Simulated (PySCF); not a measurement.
# H6NO3Ra (Ra(OH)3(NH3)-): the cost of one run

The runs use PySCF 2.14.0; PBE0, Ra CRENBL with ECP78, O def2-SVP, H def2-SVP, N def2-SVP; scalar-relativistic core potentials, no spin–orbit coupling.

1 further run of the same task is left out (for a known fault of the program).

### 1 Where the work starts

11 atoms, charge -1, spin multiplicity 1.

Bond lengths: Ra1–O2 2.490 Å, Ra1–O4 2.490 Å, Ra1–O6 2.490 Å, Ra1–N8 2.890 Å, O2–H3 0.966 Å, O4–H5 0.966 Å, O6–H7 0.966 Å, N8–H9 1.020 Å, N8–H10 1.020 Å, N8–H11 1.020 Å. Angles: O2–Ra1–O4 109.5°, O2–Ra1–O6 109.5°, O2–Ra1–N8 109.5°, O4–Ra1–O6 109.5°, O4–Ra1–N8 109.5°, O6–Ra1–N8 109.5°, Ra1–O2–H3 158.8°, Ra1–O4–H5 158.8°, Ra1–O6–H7 158.8°, Ra1–N8–H9 113.0°, Ra1–N8–H10 113.0°, Ra1–N8–H11 113.0°, H9–N8–H10 105.8°, H9–N8–H11 105.8°, H10–N8–H11 105.8°.

Geometry (Å):

```xyz
11

Ra    0.0000    0.0000    0.0000
O     1.4378    1.4378    1.4378
H     1.9574    1.7100    2.2049
O    -1.4378   -1.4378    1.4378
H    -1.9574   -1.7100    2.2049
O     1.4378   -1.4378   -1.4378
H     1.9574   -2.2049   -1.7100
N    -1.6685    1.6685   -1.6685
H    -2.2817    2.2817   -1.1315
H    -1.1315    2.2817   -2.2817
H    -2.2817    1.1315   -2.2817
```

Formal oxidation states: Ra +2.

### 2 SCF at the start, singlet

Input file run.py (the lines that set the calculation):

```python
mol = gto.M(atom='''
Ra     0.00000     0.00000     0.00000
O      1.43780     1.43780     1.43780
H      1.95740     1.71000     2.20490
O     -1.43780    -1.43780     1.43780
H     -1.95740    -1.71000     2.20490
O      1.43780    -1.43780    -1.43780
H      1.95740    -2.20490    -1.71000
N     -1.66850     1.66850    -1.66850
H     -2.28170     2.28170    -1.13150
H     -1.13150     2.28170    -2.28170
H     -2.28170     1.13150    -2.28170''',
    basis={'Ra': 'CRENBL', 'O': 'def2-SVP', 'H': 'def2-SVP', 'N': 'def2-SVP'},
    ecp={'Ra': 'CRENBL'},
    charge=-1, spin=0)
mf = dft.RKS(mol, xc='PBE0')
mf.grids.atom_grid = (50, 194)
mf = mf.density_fit()  # fitting sets: Ra AutoAux, O def2-universal-JKFIT, H def2-universal-JKFIT, N def2-universal-JKFIT
mf.conv_tol = 1e-08; mf.max_cycle = 55
mf.kernel(dm0)  # dm0: free metal ions and neutral atoms
```

Launch:

```sh
$ OMP_NUM_THREADS=2 python run.py
```

What time and memory should one allow on 2 threads of Intel Xeon Platinum 8259CL at 2.50GHz (Skylake/Cascade Lake), shared host?

About 6.2 s, with a peak of 0.7 GiB.
